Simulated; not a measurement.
# Al3H2: a trial structure relaxed, part 2 of 2

Where does Al3H2 go from the start given, tetradymite type (R-3m, No. 166)?

DFT PBE, scalar-relativistic, plane waves, PAW. Earlier steps stand in the parts before.

**4. The relaxation**

input.yaml reads:

```yaml
crystal:
  lattice:
    - [1.4814287996, 0.8553033162, 7.4167729549]
    - [-1.4814287996, 0.8553033162, 7.4167729549]
    - [0.0, -1.7106066324, 7.4167729549]
  atoms:
    - { symbol: Al, position: [0.0, 0.0, 0.0] }
    - { symbol: Al, position: [0.2149998761, 0.2149998761, 0.2149998761] }
    - { symbol: Al, position: [0.7850001239, 0.7850001239, 0.7850001239] }
    - { symbol: H, position: [0.4120502907, 0.4120502907, 0.4120502907] }
    - { symbol: H, position: [0.5879497093, 0.5879497093, 0.5879497093] }
basis:
  ecutwfc: 420
kpoints:
  mp_grid: { grid: [12, 12, 12] }
hamiltonian:
  xc: pbe
scf:
  occupations: { method: gaussian, width: 0.1 }
output:
  forces: true
  stress: true
  eigenvalues: true
  write_density: true
  write_potential: true
  elf: true
  volumetric_format: npy
relax:
  adjacent_minimum: "off"
  f_tol: 0.01
  max_steps: 80
  cell: { stress_tol: 0.05 }
```

The run is started by

```bash
$ dft run input.yaml --threads 1 --pin off --max-ram 2560MiB --backend cpu --events-out ev --progress --plain --runs-dir out
```

Standard output:

```text
Warning: RAYON_NUM_THREADS=1 ignored (pool sized by the plan → 1); use --threads N
basis.fft_grid_basis auto: the FFT boxes are laid along the combinations [[1, -1, 0], [0, 1, 0], [0, -1, 1]] of the cell's own vectors, 2.963, 7.611 and 2.963 Å long. The dense box has 20×54×20 points. Along the cell's own vectors, as sized, it would have 54×54×54, 7.29 times as many. Of the 12 symmetry operations that the crystal satisfies within crystal.symmetry.tolerance (time reversal apart; of a slab, those that keep its plane) the dense box along the cell's own vectors carries 12, and the one as laid loses 8 of those. basis.fft_grid_basis: typed keeps the cell's own vectors: state it where this run's energies or levels are differenced outside the engine with another run's, or held beside a run that keeps those vectors. Those combinations have planes normal to reciprocal vector 3, as the cell's own vectors have. Each planar average written beside output.write_density, output.write_potential has a row for each plane of the box: 20. The volumetric files lie along those combinations, not along the cell's own vectors: a cube or XSF file states them, and fields.json those of NumPy files.
Engine: dft, aarch64-unknown-linux-gnu
Pseudopotentials: kind: paw
Pseudopotential: Al, paw, valence charge 3, recommended cutoff 420 eV (normal), Al.paw
Pseudopotential: H, paw, valence charge 1, recommended cutoff 420 eV (normal), H.paw
Functional definition: PBE
  parameter kappa = 0.804
  parameter beta = 0.06672455060314922
  exchange = pbe_x(kappa = kappa, mu = beta*pi^2/3)
  correlation = pbe_c(beta = beta)
Crystal: 5 atoms, lattice volume = 56.385 Å³
Basis set: ecut = 420 eV, 1093 PW (Γ), FFT grids on a1−a2, a2, −a2+a3, exchange–correlation on 40×108×40 points (8 copies of the dense FFT grid, shifted against one another)
Bands: 11, of which v1, the nominal top of the filled ones, is band 6 counted from 1 (5 counted from 0)
Symmetry: 12 space group operations
Space group: R-3m (ITA 166), of the structure as read, at distance tolerance 3.8e-5 Å
k-points: 189 of 1728
Non-local potential: Al, projectors of the file, l = 0: 2, l = 1: 2, l = 2: 1
Non-local potential: H, projectors of the file, l = 0: 2, l = 1: 1
PAW form: soft (Blöchl's): semilocal exchange-correlation on the pseudo side does not see the compensation charge
PAW one-centre angular grid: Al, 110 points (default); XC on 64 Gauss nodes
PAW one-centre angular grid: H, 110 points (default); XC on 64 Gauss nodes
Initial density: superposition of atomic densities (neutral atoms: chi_scale 0, normalization atom), corrected by the library's trained network
Initial wavefunctions: pseudopotential atomic-orbital guess
Functional: x = pbe(κ = 0.804, μ = 0.2195149727645171), c = pbe(β = 0.06672455060314922)
SCF iter   1: F=—  HF=-1642.804546 eV  |F-HF|=—  |Δ(HF+E_count)|=         —  Δρ=3.27e-3  dr2=3.77e-2  ethr=1.77e-3  ⟨swp⟩=6.4  Hψ=15958  notcnv=0
preconditioner: auto → none  [metal: Δε(μ)=0.014 eV  Ē_g=8.721 eV  σ=0.100 eV  W_gap=0.08  n_scr=4 (ndim 8)  ℏωp=16.4 eV  f_vac=0.000  D(μ)=1.14/eV (n_scr^D=4)  sad-step TF]
SCF iter   2: F=—  HF=-1642.801357 eV  |F-HF|=—  |Δ(HF+E_count)|=   3.19e-3  Δρ=1.87e-3  dr2=1.06e-2  ethr=3.43e-4  ⟨swp⟩=1.0  Hψ=3592  notcnv=0  defer=1
SCF iter   3: F=—  HF=-1642.800076 eV  |F-HF|=—  |Δ(HF+E_count)|=   1.28e-3  Δρ=2.97e-4  dr2=5.38e-4  ethr=9.60e-5  ⟨swp⟩=1.0  Hψ=1930  notcnv=0  defer=1
SCF iter   4: F=—  HF=-1642.800018 eV  |F-HF|=—  |Δ(HF+E_count)|=   5.80e-5  Δρ=1.46e-4  dr2=1.18e-4  ethr=4.89e-6  ⟨swp⟩=1.9  Hψ=2264  notcnv=0  defer=1
SCF iter   5: F=—  HF=-1642.800004 eV  |F-HF|=—  |Δ(HF+E_count)|=   1.46e-5  Δρ=4.44e-5  dr2=9.76e-6  ethr=1.07e-6  ⟨swp⟩=1.0  Hψ=1915  notcnv=0  defer=1
SCF iter   6: F=—  HF=-1642.800021 eV  |F-HF|=—  |Δ(HF+E_count)|=   1.72e-5  Δρ=8.03e-6  dr2=2.39e-7  ethr=8.88e-8  ⟨swp⟩=1.2  Hψ=2010  notcnv=0  defer=1
SCF iter   7: F=-1642.800021 eV  HF=-1642.800021 eV  |F-HF|=1.52e-10  |Δ(HF+E_count)|=   1.73e-8  Δρ=9.22e-7  dr2=2.78e-10  ethr=9.09e-10  ⟨swp⟩=9.7  Hψ=11805  notcnv=0
SCF 1 converged in 7 iterations: F = -1642.800021 eV  dr2 = 2.78e-10
relax step   1: F+E_penalty+E_count = -1642.80002091 eV  Δ(F+E_penalty+E_count) = +0.000e0 eV  max|allowed force component| = 3.449e-1 eV/Å  Δτ_max = 0.0000 Å  P = -0.318 GPa  Ω = 56.385 Å³  (7 SCF iters, dr2 threshold 1.00e-7 eV, accepted)
Crystal: 5 atoms, lattice volume = 55.372 Å³
Basis set: ecut = 420 eV, 1069 PW (Γ), FFT grids on a1−a2, a2, −a2+a3, exchange–correlation on 40×108×40 points (8 copies of the dense FFT grid, shifted against one another)
Initial density: handed on by an earlier stage of this run
Initial wavefunctions: those handed on with the density
iter 1 solved again at ethr=3.65e-4 eV; its pass at ethr=3.10e-3 eV (dr2=4.01e-2 eV) is discarded
SCF iter   1: F=—  HF=-1642.831375 eV  |F-HF|=—  |Δ(HF+E_count)|=         —  Δρ=4.28e-3  dr2=4.00e-2  ethr=3.65e-4  ⟨swp⟩=1.0  Hψ=16615  notcnv=0
preconditioner: auto → none  [metal: Δε(μ)=0.012 eV  Ē_g=8.816 eV  σ=0.100 eV  W_gap=0.07  n_scr=4 (ndim 8)  ℏωp=16.6 eV  f_vac=0.000  D(μ)=1.15/eV (n_scr^D=4)]
SCF iter   2: F=—  HF=-1642.843845 eV  |F-HF|=—  |Δ(HF+E_count)|=   1.25e-2  Δρ=4.65e-3  dr2=1.31e-1  ethr=3.64e-4  ⟨swp⟩=2.4  Hψ=3823  notcnv=0  recentre
SCF iter   3: F=—  HF=-1642.824623 eV  |F-HF|=—  |Δ(HF+E_count)|=   1.92e-2  Δρ=1.99e-3  dr2=4.72e-3  ethr=3.64e-4  ⟨swp⟩=2.1  Hψ=3609  notcnv=0  defer=12
SCF iter   4: F=—  HF=-1642.823705 eV  |F-HF|=—  |Δ(HF+E_count)|=   9.18e-4  Δρ=4.30e-4  dr2=6.87e-5  ethr=4.29e-5  ⟨swp⟩=1.3  Hψ=2861  notcnv=0  defer=13
SCF iter   5: F=—  HF=-1642.823699 eV  |F-HF|=—  |Δ(HF+E_count)|=   5.97e-6  Δρ=5.72e-5  dr2=1.13e-6  ethr=6.24e-7  ⟨swp⟩=2.0  Hψ=2911  notcnv=0  defer=13
SCF iter   6: F=-1642.823700 eV  HF=-1642.823700 eV  |F-HF|=1.56e-8  |Δ(HF+E_count)|=   1.70e-7  Δρ=1.22e-5  dr2=7.46e-8  ethr=4.55e-9  ⟨swp⟩=9.2  Hψ=14411  notcnv=0
SCF 2 converged in 6 iterations: F = -1642.823700 eV  dr2 = 7.46e-8
relax step   2: F+E_penalty+E_count = -1642.82369950 eV  Δ(F+E_penalty+E_count) = -2.368e-2 eV  max|allowed force component| = 8.560e-2 eV/Å  Δτ_max = 0.0566 Å  P = +0.482 GPa  Ω = 55.372 Å³  energy of the carried Pulay correction = +7.322e-4 eV  (6 SCF iters, dr2 threshold 5.00e-7 eV, accepted)
Crystal: 5 atoms, lattice volume = 56.057 Å³
Basis set: ecut = 420 eV, 1081 PW (Γ), FFT grids on a1−a2, a2, −a2+a3, exchange–correlation on 40×108×40 points (8 copies of the dense FFT grid, shifted against one another)
iter 1 solved again at ethr=3.16e-5 eV; its pass at ethr=3.10e-3 eV (dr2=3.47e-3 eV) is discarded
SCF iter   1: F=—  HF=-1642.833630 eV  |F-HF|=—  |Δ(HF+E_count)|=         —  Δρ=2.91e-3  dr2=3.52e-3  ethr=3.16e-5  ⟨swp⟩=1.0  Hψ=15569  notcnv=0
preconditioner: auto → none  [metal: Δε(μ)=0.022 eV  Ē_g=8.734 eV  σ=0.100 eV  W_gap=0.12  n_scr=4 (ndim 8)  ℏωp=16.4 eV  f_vac=0.000  D(μ)=1.37/eV (n_scr^D=4)]
SCF iter   2: F=—  HF=-1642.832991 eV  |F-HF|=—  |Δ(HF+E_count)|=   6.38e-4  Δρ=1.34e-3  dr2=6.91e-4  ethr=3.16e-5  ⟨swp⟩=1.1  Hψ=2139  notcnv=0
SCF iter   3: F=—  HF=-1642.833318 eV  |F-HF|=—  |Δ(HF+E_count)|=   3.26e-4  Δρ=6.92e-4  dr2=2.63e-3  ethr=6.29e-6  ⟨swp⟩=2.1  Hψ=2757  notcnv=0  recentre
SCF iter   4: F=—  HF=-1642.832928 eV  |F-HF|=—  |Δ(HF+E_count)|=   3.90e-4  Δρ=2.51e-4  dr2=8.01e-5  ethr=6.29e-6  ⟨swp⟩=2.0  Hψ=2529  notcnv=0
SCF iter   5: F=—  HF=-1642.832929 eV  |F-HF|=—  |Δ(HF+E_count)|=   1.66e-6  Δρ=4.25e-5  dr2=7.08e-7  ethr=7.28e-7  ⟨swp⟩=1.3  Hψ=2288  notcnv=0
SCF iter   6: F=-1642.832929 eV  HF=-1642.832929 eV  |F-HF|=5.74e-9  |Δ(HF+E_count)|=   2.03e-8  Δρ=3.30e-6  dr2=9.59e-9  ethr=4.55e-9  ⟨swp⟩=8.4  Hψ=13822  notcnv=0
SCF 3 converged in 6 iterations: F = -1642.832929 eV  dr2 = 9.59e-9
relax step   3: F+E_penalty+E_count = -1642.83292939 eV  Δ(F+E_penalty+E_count) = -9.230e-3 eV  max|allowed force component| = 4.032e-2 eV/Å  Δτ_max = 0.0537 Å  P = -0.021 GPa  Ω = 56.057 Å³  energy of the carried Pulay correction = +2.357e-4 eV  (6 SCF iters, dr2 threshold 5.00e-7 eV, accepted)
[... 11 lines left out ...]
relax step   4: F+E_penalty+E_count = -1642.83543258 eV  Δ(F+E_penalty+E_count) = -2.503e-3 eV  max|allowed force component| = 1.210e-2 eV/Å  Δτ_max = 0.0361 Å  P = +0.003 GPa  Ω = 56.266 Å³  energy of the carried Pulay correction = +8.580e-5 eV  (6 SCF iters, dr2 threshold 1.07e-7 eV, accepted)
[... 11 lines left out ...]
relax step   5: F+E_penalty+E_count = -1642.83541706 eV  Δ(F+E_penalty+E_count) = +1.551e-5 eV  max|allowed force component| = 1.932e-2 eV/Å  Δτ_max = 0.0135 Å  P = +0.041 GPa  Ω = 56.323 Å³  energy of the carried Pulay correction = +4.465e-5 eV  (7 SCF iters, dr2 threshold 9.16e-9 eV, accepted)
[... 9 lines left out ...]
relax step   6: F+E_penalty+E_count = -1642.83555072 eV  Δ(F+E_penalty+E_count) = -1.337e-4 eV  max|allowed force component| = 3.084e-3 eV/Å  Δτ_max = 0.0025 Å  P = +0.025 GPa  Ω = 56.324 Å³  energy of the carried Pulay correction = +4.413e-5 eV  (5 SCF iters, dr2 threshold 4.71e-8 eV, accepted)
[... 11 lines left out ...]
relax step   7: F+E_penalty+E_count = -1642.83595599 eV  Δ(F+E_penalty+E_count) = -4.053e-4 eV  max|allowed force component| = 2.689e-3 eV/Å  Δτ_max = 0.0000 Å  P = +0.031 GPa  Ω = 56.324 Å³  stress off target by 6.39e-2 GPa  SCF on the basis re-selected at this cell (its energy is not comparable with the rows above)  (6 SCF iters)
[... 11 lines left out ...]
relax step   8: F+E_penalty+E_count = -1642.83597042 eV  Δ(F+E_penalty+E_count) = -1.443e-5 eV  max|allowed force component| = 1.495e-3 eV/Å  Δτ_max = 0.0029 Å  P = +0.008 GPa  Ω = 56.366 Å³  energy of the carried Pulay correction = -2.585e-5 eV  (6 SCF iters, dr2 threshold 1.02e-8 eV, accepted)
iter 1 solved again at ethr=1.16e-8 eV; its pass at ethr=3.10e-3 eV (dr2=1.28e-6 eV) is discarded
SCF iter   1: F=—  HF=-1642.835948 eV  |F-HF|=—  |Δ(HF+E_count)|=         —  Δρ=3.68e-5  dr2=1.96e-8  ethr=1.16e-8  ⟨swp⟩=3.1  Hψ=21841  notcnv=0
SCF iter   2: F=—  HF=-1642.835995 eV  |F-HF|=—  |Δ(HF+E_count)|=   4.74e-5  Δρ=1.85e-5  dr2=2.22e-8  ethr=1.78e-10  ⟨swp⟩=2.0  Hψ=3120  notcnv=0
SCF iter   3: F=—  HF=-1642.835995 eV  |F-HF|=—  |Δ(HF+E_count)|=   3.01e-7  Δρ=1.15e-5  dr2=3.14e-8  ethr=1.78e-10  ⟨swp⟩=2.0  Hψ=2557  notcnv=0
SCF iter   4: F=—  HF=-1642.835995 eV  |F-HF|=—  |Δ(HF+E_count)|=   1.72e-7  Δρ=2.29e-6  dr2=1.66e-10  ethr=1.78e-10  ⟨swp⟩=1.5  Hψ=2284  notcnv=0
SCF iter   5: F=-1642.835995 eV  HF=-1642.835995 eV  |F-HF|=5.68e-12  |Δ(HF+E_count)|=   7.40e-9  Δρ=1.54e-7  dr2=8.00e-12  ethr=1.00e-12  ⟨swp⟩=5.2  Hψ=6942  notcnv=0
SCF 9 converged in 5 iterations: F = -1642.835995 eV  dr2 = 8.00e-12
relax step   9: F+E_penalty+E_count = -1642.83599537 eV  Δ(F+E_penalty+E_count) = -2.496e-5 eV  max|allowed force component| = 1.481e-3 eV/Å  Δτ_max = 0.0000 Å  P = +0.008 GPa  Ω = 56.366 Å³  stress off target by 1.76e-2 GPa  SCF on the basis re-selected at this cell (its energy is not comparable with the rows above)  (5 SCF iters)
basis re-selected at this cell: Δ(F+E_penalty+E_count) = -2.496e-5 eV, ΔP = +0.000 GPa vs the last step (what re-selecting the basis moved, of the pressure what is left beyond the Pulay correction that the steps carried, after the strain that the cell walked since its last selection, with what the two solves' SCF thresholds leave and, on support functions, any second-order correction that the steps lacked; it is no measure of the basis error at this ecutwfc). This SCF's stress stands 1.76e-2 GPa from its target on what of the cell is left free (relax.cell.stress_tol is 5.00e-2 GPa) and its largest allowed force component is 1.48e-3 eV/Å (relax.f_tol is 1.00e-2 eV/Å): within both
SCF converged after 5 iterations
Free energy (F): -1642.835995 eV
Harris-Foulkes:  -1642.835995 eV  (|F-HF|=5.68e-12)
Internal energy: -1642.828506 eV  (E = F + TS)
E sigma→0 (E₀):  -1642.832250 eV
Entropy (-TS):   -0.007490 eV (-1.498 meV/atom)
Fermi energy:    7.473637 eV
--- Per-component energies (eV) ---
  E_band       = 26.442052
  E_kinetic    = 95.804211
  E_local      = 7.563208  (includes V_loc(G=0)·N_el)
  E_nonlocal   = 33.349803
  E_hartree    = 6.030523
  E_xc         = -137.359570
  E_vxc        = -110.478630  (∫ρ·V_xc dr)
  E_paw        = -1402.611612  (= ΣΔE_a)
  E_vpaw       = -11.855356  (= ΣTr[D̂ρ^β])
  E_aug_tail   = -0.002229  (compensation charges beyond the density's cutoff)
  E_ewald      = -245.602840
  E_smearing   = -0.007490  (= −TS)
  E_closure    = 0.000000  (closes the sum)
  Σ components = -1642.835995   (vs F -1642.835995, Δ=0.00e0)
--- Forces (eV/Å), atoms counted from 1 ---
  atom   1  Al     0.00000000     0.00000000    -0.00000000
  atom   2  Al    -0.00000000    -0.00000000    -0.00148139
  atom   3  Al     0.00000000     0.00000000     0.00148139
  atom   4  H     -0.00000000     0.00000000     0.00075442
  atom   5  H      0.00000000     0.00000000    -0.00075442
  max |Σ_I F_I| component: 4.34e-19 eV/Å
--- Stress (GPa, compression-positive) ---
        0.017573      -0.000000      -0.000000
       -0.000000       0.017573       0.000000
       -0.000000       0.000000      -0.010432
  P = ⅓ Tr σ = 0.0082 GPa (0.082 kbar)
--- Band table (eV; the first three rows and the last of 189) ---
  k-point 0: bands = ["-4.6525", "-2.7686", "-0.4417", "5.7614", "7.9027", "14.0115", "14.9152", "16.0844", "16.0844", "16.1606", "16.1606"]
  k-point 1: bands = ["-4.5067", "-2.6422", "-0.2824", "5.8113", "8.0689", "12.8125", "13.0898", "14.7289", "15.0521", "15.5280", "15.5930"]
  k-point 2: bands = ["-4.0718", "-2.2654", "0.1927", "5.9328", "8.4547", "10.5013", "10.8430", "13.5953", "13.9438", "14.1957", "14.2748"]
  k-point 188: bands = ["-4.1007", "-3.8940", "1.9808", "2.2205", "11.4353", "12.9409", "15.2605", "15.9218", "15.9218", "15.9254", "15.9254"]
--- Relaxed structure (7 steps of the walk, 7 accepted, 2 SCFs on fresh bases) ---
  F+E_penalty+E_count = -1642.83599537 eV   max|allowed force component| = 1.481e-3 eV/Å   (the final SCF, on the basis selected at the relaxed cell)
  cell:  # Å, volume = 56.3659 Å³
    - [1.5139696523242054, 0.8740907863143038, 7.0989102712123415]
    - [-1.5139696523242054, 0.8740907863143038, 7.0989102712123415]
    - [1.57426169937168e-34, -1.7481815726286076, 7.0989102712123415]
  atoms:
    - { symbol: Al, position: [-1.2474237238758322e-19, -1.247423723875827e-19, -1.2474237238758368e-19] }
    - { symbol: Al, position: [0.2183107500736212, 0.2183107500736212, 0.2183107500736212] }
    - { symbol: Al, position: [0.7816892499263786, 0.7816892499263786, 0.7816892499263786] }
    - { symbol: H, position: [0.41510904263870096, 0.41510904263870096, 0.41510904263870096] }
    - { symbol: H, position: [0.5848909573612988, 0.5848909573612988, 0.5848909573612988] }
```

It took 73 s on 1 thread of Arm Neoverse V1, shared host; peak memory 0.41 GiB.

The steps of the relaxation:

```
step  E - E(step 1) (eV/cell)  largest force component (eV/Å)  pressure (GPa)  volume (Å³)
   1                   0.0000                          0.3449           -0.32        56.39
   2                  -0.0237                          0.0856            0.48        55.37
   3                  -0.0329                          0.0403           -0.02        56.06
   4                  -0.0354                          0.0121            0.00        56.27
   5                  -0.0354                          0.0193            0.04        56.32
   6                  -0.0355                          0.0031            0.03        56.32
   7                  -0.0359                          0.0027            0.03        56.32
   8                  -0.0359                          0.0015            0.01        56.37
   9                  -0.0360                          0.0015            0.01        56.37
```

Step 1 is the start. Steps 7, 9 each repeat the geometry before them on a plane-wave basis chosen anew, so the energy can jump there without any move.

Lengths and angles in the start's conventional setting:

|  | before | after | change |
| --- | --- | --- | --- |
| a (Å) | 2.963 | 3.028 | +2.2 % |
| b (Å) | 2.963 | 3.028 | +2.2 % |
| c (Å) | 22.250 | 21.297 | -4.3 % |
| volume (Å³/atom) | 11.28 | 11.27 | 0.0 % |
| shortest distance (Å) | 1.924 | 1.886 | -2.0 % |
| space group (0.01 Å) | R-3m | R-3m | same |

Forces and stress were held to the start's 12 operations: a distortion of lower symmetry was not tested.

Axes a, b and c in the maps are those of this run's conventional cell (a, b, c = 3.028, 3.028, 21.297 Å).

Density in a lattice plane of the grid's cell (edges 3.03 and 21.30 Å, at 0.000 of the third edge), which holds Al and H.

Ten even steps from ' ' (0.07 e/Å³) to '@' (0.77 e/Å³):
```
............
  ..::::::..
............
  ..........
....::::::..
............
  ..........
@@==......==
--::......::
    ..::..  
--::......::
@@==......==
  ..........
............
....::::::..
  ..........
............
  ..::::::..
............
    ......  
```
Columns run along the first of these edges and rows up along the second, over one cell in 6 and 20 even steps from the bottom left corner. Atoms in the plane (fractional): Al at (0.00, 0.00), Al at (0.00, 0.22), Al at (0.00, 0.78), H at (0.00, 0.42), H at (0.00, 0.58).

ELF in the same plane.

Ten even steps from ' ' (0.02) to '@' (0.98):
```
++++------++
----++**++--
****++==++**
  ..==--==..
..--++++++--
++++======++
::==******==
@@##======##
**++==--==++
..::**##**::
**++==--==++
@@##======##
::==******==
++++======++
..--++++++--
  ..==--==..
****++==++**
----++**++--
++++------++
==..**++**..
```
Columns run along the first of these edges and rows up along the second, over one cell in 6 and 20 even steps from the bottom left corner. Atoms in the plane (fractional): Al at (0.00, 0.00), Al at (0.00, 0.22), Al at (0.00, 0.78), H at (0.00, 0.42), H at (0.00, 0.58).

Both are smooth fields of the valence electrons: close to the nuclei they are not physical.

The highest ELF values outside the cores: 1.00 at H; 0.75 beside Al, off the lines to its neighbours, 1.1 Å from Al.

**5. Changing settings: occupations.method tetrahedron_uncorrected, width left out**

input.yaml reads:

```yaml
crystal:
  lattice:
    - [1.5139696523, 0.8740907863, 7.0989102712]
    - [-1.5139696523, 0.8740907863, 7.0989102712]
    - [0.0, -1.7481815726, 7.0989102712]
  atoms:
    - { symbol: Al, position: [0.0, 0.0, 0.0] }
    - { symbol: Al, position: [0.2183107501, 0.2183107501, 0.2183107501] }
    - { symbol: Al, position: [0.7816892499, 0.7816892499, 0.7816892499] }
    - { symbol: H, position: [0.4151090426, 0.4151090426, 0.4151090426] }
    - { symbol: H, position: [0.5848909574, 0.5848909574, 0.5848909574] }
basis:
  ecutwfc: 420
kpoints:
  mp_grid: { grid: [12, 12, 12] }
hamiltonian:
  xc: pbe
scf:
  occupations: { method: tetrahedron_uncorrected }
output:
  forces: true
  eigenvalues: true
  stress: true
```

The run is started by

```bash
$ dft run input.yaml --threads 1 --pin off --max-ram 2560MiB --backend cpu --events-out ev --progress --plain --runs-dir out
```

Standard output, cut to the lines that bear on the results:

```text
Warning: RAYON_NUM_THREADS=1 ignored (pool sized by the plan → 1); use --threads N
[...]
[... 4 set-up lines as earlier in the session ...]
[...]
Crystal: 5 atoms, lattice volume = 56.366 Å³
Basis set: ecut = 420 eV, 1085 PW (Γ), FFT grids on a1−a3, a2−a3, a3, exchange–correlation on 48×48×100 points (8 copies of the dense FFT grid, shifted against one another)
Bands: 11, of which v1, the nominal top of the filled ones, is band 6 counted from 1 (5 counted from 0)
[... 2 set-up lines as earlier in the session ...]
k-points: 189 of 1728
[...]
SCF iter   1: F=—  HF=-1642.699426 eV  |F-HF|=—  |Δ(HF+E_count)|=         —  Δρ=3.91e-3  dr2=2.70e-2  ethr=1.77e-3  ⟨swp⟩=7.1  Hψ=16906  notcnv=0
[...]
SCF iter   7: F=-1642.695456 eV  HF=-1642.695456 eV  |F-HF|=8.00e-9  |Δ(HF+E_count)|=   2.24e-8  Δρ=1.43e-6  dr2=8.83e-9  ethr=6.96e-10  ⟨swp⟩=3.4  Hψ=8891  notcnv=0
[...]
SCF converged after 7 iterations
Free energy (F): -1642.695456 eV
[...]
E sigma→0 (E₀):  -1642.695456 eV
Fermi energy:    7.505324 eV
[...]
--- Forces (eV/Å), atoms counted from 1 ---
  atom   1  Al    -0.00000000    -0.00000000    -0.00000000
  atom   2  Al     0.00000000     0.00000000     0.00206787
  atom   3  Al     0.00000000    -0.00000000    -0.00206787
  atom   4  H      0.00000000    -0.00000000     0.01166402
  atom   5  H      0.00000000     0.00000000    -0.01166402
[...]
--- Stress (GPa, compression-positive) ---
        0.480960       0.000000       0.000000
        0.000000       0.480960       0.000000
        0.000000      -0.000000       0.156077
  P = ⅓ Tr σ = 0.3727 GPa (3.727 kbar)
--- Band table (eV; the first three rows and the last of 189) ---
  k-point 0: bands = ["-4.6494", "-2.7638", "-0.4412", "5.7659", "7.9033", "14.0197", "14.9202", "16.0842", "16.0842", "16.1621", "16.1621"]
[...]
```

It took 7 s on 1 thread of Arm Neoverse V1, shared host; peak memory 0.37 GiB.

| run | ending | energy change | pressure (GPa) | gap (eV) | force (eV/Å) | cycles | time |
| --- | --- | --- | --- | --- | --- | --- | --- |
| step 4 | converged | 0 | 0.0 | 0.00 | 0.00 | - | 73 s |
| variant | converged | +27.4 meV/atom (σ→0) | 0.4 | 0.00 | 0.01 | 7 | 7 s |

Changing the smearing moves the energy by +27.4 meV/atom (σ→0 values), and the pressure goes from 0.0 to 0.4 GPa.

**6. Results**

The summary covers parts 1 to 2. Changes of volume or cell count from the first structure of part 1.

Formation energies count from the elements, computed with the same settings in runs not shown here.

| quantity | value |
| --- | --- |
| cell (conventional) | a = 3.028 Å, b = 3.028 Å, c = 21.297 Å, α = 90.00°, β = 90.00°, γ = 120.00° |
| space group | R-3m (No. 166) |
| volume | 11.27 Å³/atom |
| gap on the mesh | none (metal) |
| formation energy from the elements | +0.285 eV/atom |

The space group stayed R-3m, and from the first guess the volume went from 11.61 to 11.27 Å³/atom. The formation energy of +0.28 eV/atom is positive, so the elements lie lower than this structure; another structure of the compound can lie lower.
